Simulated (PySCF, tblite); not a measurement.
# C₆H₁₄OSi: geometry, infrared bands and NMR shifts

Wanted: the infrared bands and NMR shifts of C₆H₁₄OSi (`[SiH3]OCC1CCCC1`), by calculation.

Computed with tblite 0.8.0 and PySCF 2.14.0, with density-fitted response routines of our own, on a single molecule in the gas phase. Atoms count from 0, in the outputs and in this text.

## Step 1: The molecule as given

22 atoms, charge 0, multiplicity 1; geometry from: force field or distance geometry start.

Bonds of the start (Å): Si0–O1 1.75, O1–C2 1.40, C2–C3 1.51, C3–C4 1.51, C4–C5 1.52, C5–C6 1.52, C6–C7 1.54, C7–C3 1.48, Si0–H8 1.47, Si0–H9 1.49, Si0–H10 1.47, C2–H11 1.10, C2–H12 1.11, C3–H13 1.13, C4–H14 1.13, C4–H15 1.09, C5–H16 1.13, C5–H17 1.09, C6–H18 1.11, C6–H19 1.09, C7–H20 1.11, C7–H21 1.10.

## Step 2: Relaxing the molecule with GFN2-xTB

The job: settings as JSON, then the geometry in Å.

```
{"job": {"kind": "relax", "xc": "GFN2-xTB", "basis": "xTB"}, "charge": 0, "multiplicity": 1}
Si     3.340500     0.731400    -0.037900
O      1.598600     0.719200    -0.205300
C      1.206300    -0.539800     0.279100
C     -0.290200    -0.720400     0.202500
C     -1.042200     0.292600     1.040900
C     -2.185100     0.795600     0.177600
C     -2.359800    -0.376800    -0.777100
C     -0.883300    -0.589800    -1.146500
H      3.977900     1.479700    -1.127900
H      3.678000     1.455700     1.221600
H      3.841600    -0.646600     0.082900
H      1.588000    -0.654200     1.309000
H      1.731500    -1.322100    -0.308900
H     -0.548500    -1.739800     0.618300
H     -0.341100     1.144000     1.304100
H     -1.353300    -0.174700     1.978300
H     -1.846200     1.649600    -0.477900
H     -3.087000     1.013300     0.746400
H     -2.728500    -1.270000    -0.223300
H     -2.964000    -0.110300    -1.647900
H     -0.577000     0.362300    -1.620400
H     -0.766600    -1.479800    -1.789300
```

Started as:

```console
OMP_NUM_THREADS=1 python probes_run.py task.json out
```

This one command runs all jobs of the session in turn.

The log of the run:

```text
step      E/eV     max force
  0    -702.49666    2.934
  1    -702.79690    1.909
  2    -702.92704    0.852
  3    -702.99288    0.979
  4    -703.07525    0.585
  5    -703.10760    0.491
  6    -703.14328    0.584
  7    -703.16429    0.477
  8    -703.18043    0.329
  9    -703.19401    0.337
 10    -703.21435    0.455
 11    -703.23995    0.542
 12    -703.27081    0.533
 13    -703.30111    0.334
 14    -703.32084    0.262
 15    -703.33206    0.299
 16    -703.34233    0.281
 17    -703.34920    0.187
 18    -703.35525    0.175
 19    -703.36101    0.199
 20    -703.36687    0.229
 21    -703.37375    0.204
 22    -703.38096    0.213
 23    -703.38814    0.177
 24    -703.39571    0.241
 25    -703.40373    0.257
 26    -703.41181    0.208
 27    -703.41992    0.191
 28    -703.42711    0.169
 29    -703.43280    0.177
 30    -703.43814    0.168
 31    -703.44357    0.174
 32    -703.44871    0.159
 33    -703.45355    0.139
 34    -703.45771    0.128
 35    -703.46051    0.189
 36    -703.46347    0.154
 37    -703.46608    0.105
 38    -703.46932    0.066
 39    -703.47032    0.064
 40    -703.47187    0.064
 41    -703.47259    0.061
 42    -703.47320    0.041
 43    -703.47354    0.035
 44    -703.47378    0.036
 45    -703.47395    0.032
 46    -703.47411    0.022
 47    -703.47423    0.025
 48    -703.47434    0.024
 49    -703.47442    0.022
 50    -703.47451    0.022
 51    -703.47462    0.024
 52    -703.47475    0.037
 53    -703.47492    0.040
 54    -703.47509    0.031
 55    -703.47525    0.029
 56    -703.47541    0.029
 57    -703.47561    0.035
 58    -703.47585    0.044
 59    -703.47607    0.037
 60    -703.47625    0.028
 61    -703.47639    0.024
 62    -703.47653    0.023
 63    -703.47664    0.021
 64    -703.47671    0.018
 65    -703.47676    0.017
 66    -703.47683    0.020
 67    -703.47692    0.026
 68    -703.47700    0.019
 69    -703.47706    0.016
 70    -703.47711    0.015
 71    -703.47719    0.024
 72    -703.47732    0.037
 73    -703.47751    0.040
 74    -703.47775    0.032
 75    -703.47801    0.032
 76    -703.47826    0.035
 77    -703.47853    0.043
 78    -703.47879    0.037
 79    -703.47904    0.038
 80    -703.47924    0.036
 81    -703.47941    0.029
 82    -703.47957    0.031
 83    -703.47969    0.020
 84    -703.47976    0.016
 85    -703.47979    0.013
 86    -703.47981    0.011
 87    -703.47982    0.009
```

Step by step: (not every step is listed)

```csv
step,energy from step 0 (eV),largest force (eV/Å)
0,0.0000,2.9344
1,-0.3002,1.9085
2,-0.4304,0.8525
3,-0.4962,0.9790
4,-0.5786,0.5846
5,-0.6109,0.4911
6,-0.6466,0.5842
7,-0.6676,0.4770
8,-0.6838,0.3293
15,-0.8354,0.2991
22,-0.8843,0.2127
29,-0.9361,0.1767
36,-0.9668,0.1537
43,-0.9769,0.0353
50,-0.9778,0.0220
57,-0.9789,0.0347
64,-0.9801,0.0180
71,-0.9805,0.0241
78,-0.9821,0.0375
82,-0.9829,0.0309
83,-0.9830,0.0203
84,-0.9831,0.0161
85,-0.9831,0.0127
86,-0.9832,0.0113
87,-0.9832,0.0085
```

Distances of close pairs at the start and the end, largest changes first:

```csv
bond,before (Å),after (Å),change (Å)
Si0–O1,1.750,1.615,-0.135
C3–C7,1.479,1.529,+0.050
C4–H14,1.134,1.090,-0.044
C5–H16,1.129,1.090,-0.039
C3–H13,1.131,1.095,-0.036
Si0–H9,1.492,1.468,-0.024
C6–H18,1.114,1.092,-0.022
C4–C5,1.518,1.540,+0.022
```

The final coordinates are the input of the step that follows.

## Step 3: Vibrational analysis with GFN2-xTB

The job: settings as JSON, then the geometry in Å.

```
{"job": {"kind": "ir", "xc": "GFN2-xTB", "basis": "xTB"}, "charge": 0, "multiplicity": 1}
Si     3.240220     0.867417    -0.025399
O      1.789331     0.190823    -0.240674
C      1.202646    -0.910638     0.385601
C     -0.321396    -0.823589     0.311916
C     -0.878571     0.436701     0.991154
C     -2.142978     0.827522     0.204177
C     -2.273196    -0.205302    -0.922810
C     -0.854333    -0.727690    -1.118012
H      3.120188     1.973224    -0.960816
H      3.424373     1.298773     1.365301
H      4.326843    -0.062513    -0.350834
H      1.516177    -0.962872     1.435921
H      1.544992    -1.826185    -0.114503
H     -0.728762    -1.718630     0.793589
H     -0.134988     1.230662     0.926198
H     -1.091655     0.258413     2.044789
H     -2.031690     1.827972    -0.213172
H     -3.028358     0.831640     0.839128
H     -2.922694    -1.024550    -0.608849
H     -2.687720     0.226109    -1.832874
H     -0.254252    -0.004547    -1.671007
H     -0.824588    -1.683354    -1.640460
```

The log of the run:

```text
mode    cm-1     km/mol
  1     -29.5      0.13
  2     -17.1      0.65
  3      76.7      0.34
  4     110.3      0.19
  5     171.8      1.46
  6     195.2      2.04
  7     240.9      0.94
  8     299.0      0.94
  9     499.3     11.45
 10     585.9      0.84
 11     601.4     65.98
 12     607.7      0.18
 13     631.0     68.62
 14     747.5    222.45
 15     796.5    153.44
 16     809.4     27.52
 17     815.6    101.48
 18     842.6    188.41
 19     848.8    177.63
 20     900.8     15.73
 21     933.1      0.67
 22     963.4      3.18
 23     989.1      4.02
 24    1018.4     18.49
 25    1036.7      0.45
 26    1067.6     47.70
 27    1113.5     13.66
 28    1145.2      4.99
 29    1165.5    135.61
 30    1180.5     37.50
 31    1185.3     15.79
 32    1205.9      1.55
 33    1238.1      1.14
 34    1241.7      6.13
 35    1274.4      1.83
 36    1290.9      0.63
 37    1309.7      1.40
 38    1321.3      1.30
 39    1325.3      3.64
 40    1339.7      0.83
 41    1358.7     14.99
 42    1479.3      0.53
 43    1482.2      0.40
 44    1485.6      0.47
 45    1494.7      0.29
 46    1510.8      0.40
 47    2203.3    408.13
 48    2238.6    216.07
 49    2347.4    247.77
 50    2881.7     59.89
 51    2907.6     47.03
 52    2931.4     55.02
 53    2972.0     10.03
 54    2985.6      5.22
 55    2996.4     25.81
 56    3001.3     24.05
 57    3003.2     36.70
 58    3007.5    112.82
 59    3009.9     89.89
 60    3013.3     51.44
```

Which atoms move in the most intense modes:

```csv
cm⁻¹,km/mol,atoms
748,222.4,"H8 60 %, H9 18 %, H10 16 %"
796,153.4,"H10 23 %, H9 20 %, O1 16 %, H8 16 %"
843,188.4,"H9 29 %, H10 28 %"
849,177.6,"H9 11 %, H10 10 %, H19 10 %"
1166,135.6,"O1 28 %, C2 23 %, C3 11 %"
2203,408.1,"H9 58 %, H10 38 %"
2239,216.1,"H10 59 %, H9 39 %"
2347,247.8,H8 97 %
```

## Step 4: Chemical shifts: PBE0/pcSseg-1

Settings changed since step 3:

```diff
@@ -1,2 +1,2 @@
-{"job": {"kind": "ir", "xc": "GFN2-xTB", "basis": "xTB"}, "charge": 0, "multiplicity": 1}
+{"job": {"kind": "nmr", "xc": "PBE0", "basis": "pcSseg-1"}, "charge": 0, "multiplicity": 1}
 Si     3.240220     0.867417    -0.025399
```

With the program's defaults for keys left out, this is: GIAO PBE0/pcSseg-1 NMR shielding, non-relativistic, gas phase.

The log of the run:

```text
coarse grid: 17912 points
cycle   1  E = -601.0943783185  dE =  9.018e-01  |g| = 7.212e-01  |ddm| = 4.067e+00
cycle   2  E = -600.9491408967  dE =  1.452e-01  |g| = 1.132e+00  |ddm| = 1.637e+00
cycle   3  E = -601.1976828506  dE = -2.485e-01  |g| = 9.381e-02  |ddm| = 1.146e+00
cycle   4  E = -601.1989758437  dE = -1.293e-03  |g| = 4.769e-02  |ddm| = 1.137e-01
cycle   5  E = -601.1995026278  dE = -5.268e-04  |g| = 8.337e-03  |ddm| = 4.796e-02
cycle   6  E = -601.1995168349  dE = -1.421e-05  |g| = 1.083e-03  |ddm| = 8.734e-03
cycle   7  E = -601.1995170714  dE = -2.365e-07  |g| = 4.274e-04  |ddm| = 1.287e-03
final grid: 165592 points
cycle   8  E = -601.2590068488  dE = -4.405e-05  |g| = 1.110e-02  |ddm| = 3.451e-02
cycle   9  E = -601.2589851867  dE =  2.166e-05  |g| = 1.530e-02  |ddm| = 2.045e-02
cycle  10  E = -601.2590335095  dE = -4.832e-05  |g| = 1.239e-03  |ddm| = 1.212e-02
cycle  11  E = -601.2590338156  dE = -3.061e-07  |g| = 2.909e-04  |ddm| = 1.296e-03
cycle  12  E = -601.2590338316  dE = -1.596e-08  |g| = 7.203e-05  |ddm| = 3.132e-04
cycle  13  E = -601.2590338325  dE = -9.677e-10  |g| = 2.486e-05  |ddm| = 7.787e-05
converged SCF energy = -601.2590338325

GIAO shielding tensors (ppm)
atom      isotropic    diamagn.    paramagn.     s11        s22        s33       span
  0 Si     386.054     880.197    -494.143    337.737    345.443    474.982    137.244
  1 O      334.007     400.953     -66.946    284.934    356.459    360.627     75.693
  2 C      120.255     241.725    -121.469     92.873    110.845    157.049     64.176
  3 C      139.872     249.204    -109.332    122.025    141.621    155.972     33.946
  4 C      160.023     247.755     -87.731    125.319    176.130    178.621     53.302
  5 C      160.269     247.692     -87.422    129.540    174.385    176.883     47.344
  6 C      156.482     248.886     -92.404    128.920    167.131    173.396     44.476
  7 C      155.179     247.231     -92.052    125.132    167.311    173.095     47.962
  8 H       26.808      29.571      -2.763     22.746     25.368     32.310      9.564
  9 H       26.813      29.159      -2.346     23.206     25.392     31.840      8.635
 10 H       26.749      28.314      -1.565     23.228     24.688     32.331      9.104
 11 H       28.083      30.771      -2.687     22.797     28.532     32.921     10.123
 12 H       27.682      29.866      -2.184     22.461     27.652     32.932     10.471
 13 H       29.947      33.138      -3.191     26.813     27.320     35.709      8.897
 14 H       29.894      32.284      -2.390     24.251     29.975     35.458     11.207
 15 H       30.182      31.578      -1.396     25.026     28.256     37.263     12.237
 16 H       29.999      30.285      -0.286     24.841     28.231     36.926     12.085
 17 H       29.921      29.324       0.598     24.660     27.706     37.398     12.738
 18 H       30.150      30.267      -0.117     25.216     27.930     37.306     12.090
 19 H       29.883      29.368       0.515     25.185     27.103     37.361     12.176
 20 H       29.894      31.611      -1.717     24.576     30.383     34.724     10.148
 21 H       30.315      31.142      -0.828     25.298     28.076     37.570     12.272
```

Wall time 54 s (1 thread of Intel Xeon Platinum 8488C, shared host); peak memory 0.92 GiB.

The references, computed at this level on geometries of the same kind, shield at (ppm): ¹H TMS 31.72, ¹³C TMS 186.9, ²⁹Si TMS 349.2, ¹⁷O H2O 336.1. Their shielding less the atom's gives the shift. The references are single molecules in the gas phase, so shifts against H2O, NH3 or PH3 are not on the usual liquid scales. Atoms listed in one row are averaged.

```csv
atoms,environment,σ (ppm),δ (ppm),δ scaled to CDCl3
C2,sp3 CH2 bonded to O,120.3,66.7,63.2
C3,sp3 CH in a ring,139.9,47.1,44.0
"C4, C7",sp3 CH2 in a ring,157.6,29.3,26.7
"C5, C6",sp3 CH2 in a ring,158.4,28.5,25.9
"H8, H9, H10",hydrogen on a silicon bonded to O,26.79,4.93,–
"H11, H12",hydrogen on an sp3 CH2 bonded to O,27.88,3.83,3.72
"H14, H20",hydrogen on an sp3 CH2 in a ring,29.89,1.82,1.82
"H16, H19",hydrogen on an sp3 CH2 in a ring,29.94,1.78,1.78
H13,hydrogen on an sp3 CH in a ring,29.95,1.77,1.77
"H17, H18",hydrogen on an sp3 CH2 in a ring,30.04,1.68,1.69
"H15, H21",hydrogen on an sp3 CH2 in a ring,30.25,1.47,1.49
Si0,"silicon bonded to O, 3 H",386.1,-36.9,–
O1,"oxygen bonded to C, Si",334.0,2.1,–
```

The scaled column applies a straight-line fit of computed shieldings to shifts measured in CDCl3 (root-mean-square error 0.16 ppm for H, 1.9 ppm for C).

Charges from the same density, by scheme (e):

```csv
atoms,Mulliken,IAO,Hirshfeld,ESP fit
Si0,0.70,0.88,0.38,0.60
O1,-0.64,-0.65,-0.21,-0.28
C2,0.17,-0.04,0.01,-0.42
C3,-0.37,-0.11,-0.03,0.28
"C4, C7",-0.16,-0.27,-0.08,-0.05
"C5, C6",-0.22,-0.26,-0.07,-0.09
```

Mayer bond orders: Si0–O1 0.96, O1–C2 0.88, C2–C3 1.04, C3–C4 1.00, C4–C5 1.04, C5–C6 1.04, C6–C7 1.04, C7–C3 0.99.

Ring of atoms C3, C4, C5, C6, C7: NICS(0) -5.6, NICS(1) -3.9, NICS(1)zz -3.5 ppm.

The fields below are evaluated on a grid from the run's orbitals.

Frontier orbitals at PBE0/pcSseg-1, with the share of their density that lies nearest to each atom:

```csv
orbital,energy (eV),lies on
HOMO,-7.96,"O1 46 %; H12 12 %; H9, H10 about 9 % each"
LUMO,0.46,"H8, H9, H10 about 18 % each; Si0 18 %; O1 10 %"
```

ELF in a plane through or near 7 of the atoms.

Ten even steps from '0' (0.00) to '9' (1.00):
```
0000000000000000000000000000
0000000000000000000000000000
0000000000000000000000000000
0000000000000000000000000000
0000023210000310000000000000
0000178730005970032231000000
0000399960006992366773000000
0000289851102993533762000000
0000132406760132534510000000
0001450818882000079610000000
0019998137472034462562000000
0039999438861153483885100000
0019999202200041264785100000
0006999000000048950242000000
0000132000000079981000000000
0000000000000079991000000000
0000000000000017830000000000
0000000000000000000000000000
0000000000000000000000000000
0000000000000000000000000000
```
The map spans 13.7 Å across and 9.6 Å up, centred on the molecule. Atoms in the plane (x, y in Å): Si0 (-3.3, 0.3), O1 (-1.8, -0.2), C5 (2.0, 1.1), C6 (2.4, -0.4), C7 (1.0, -1.1), H10 (-4.3, -0.7), H21 (1.1, -2.2).

On the surface of density 0.002 e/bohr³ the electrostatic potential runs from -0.90 V near O1 to 1.19 V near H10.

## Step 5: Summary of results

| quantity | value |
| --- | --- |
| strongest single infrared mode (GFN2-xTB) | 2203 cm⁻¹, 408 km/mol |
| zero-point energy (GFN2-xTB) | 116.4 kcal/mol |
| ¹³C shifts against TMS (PBE0/pcSseg-1) | 66.7, 47.1, 29.3, 28.5 ppm |
| ¹H shifts against TMS (PBE0/pcSseg-1) | 4.93, 3.83, 1.82, 1.78, 1.77, 1.68, 1.47 ppm |
| ²⁹Si shifts against TMS (PBE0/pcSseg-1) | -36.9 ppm |
| ¹⁷O shifts against H2O (PBE0/pcSseg-1) | 2.1 ppm |
| surface potential, least and greatest | -0.90 V and 1.19 V |

In words: Relaxing lowered the energy by 0.983 eV in 87 steps; the bonded pair that moved most is Si0–O1, from 1.750 to 1.615 Å. The lowest mode is imaginary (30i cm⁻¹), so the xTB geometry is not a minimum. The strongest single mode, at 2203 cm⁻¹, moves mainly H9 and H10. GFN2-xTB is a fitted tight-binding method: band positions and strengths are rough. Its intensities can rank the bands wrongly. C2 (sp3 CH2 bonded to O) lies farthest downfield among carbon, at 66.7 ppm; pulled downfield by the heteroatom. At PBE0/pcSseg-1: Shielding is most anisotropic at Si0 (span 137 ppm, paramagnetic term -494 ppm).
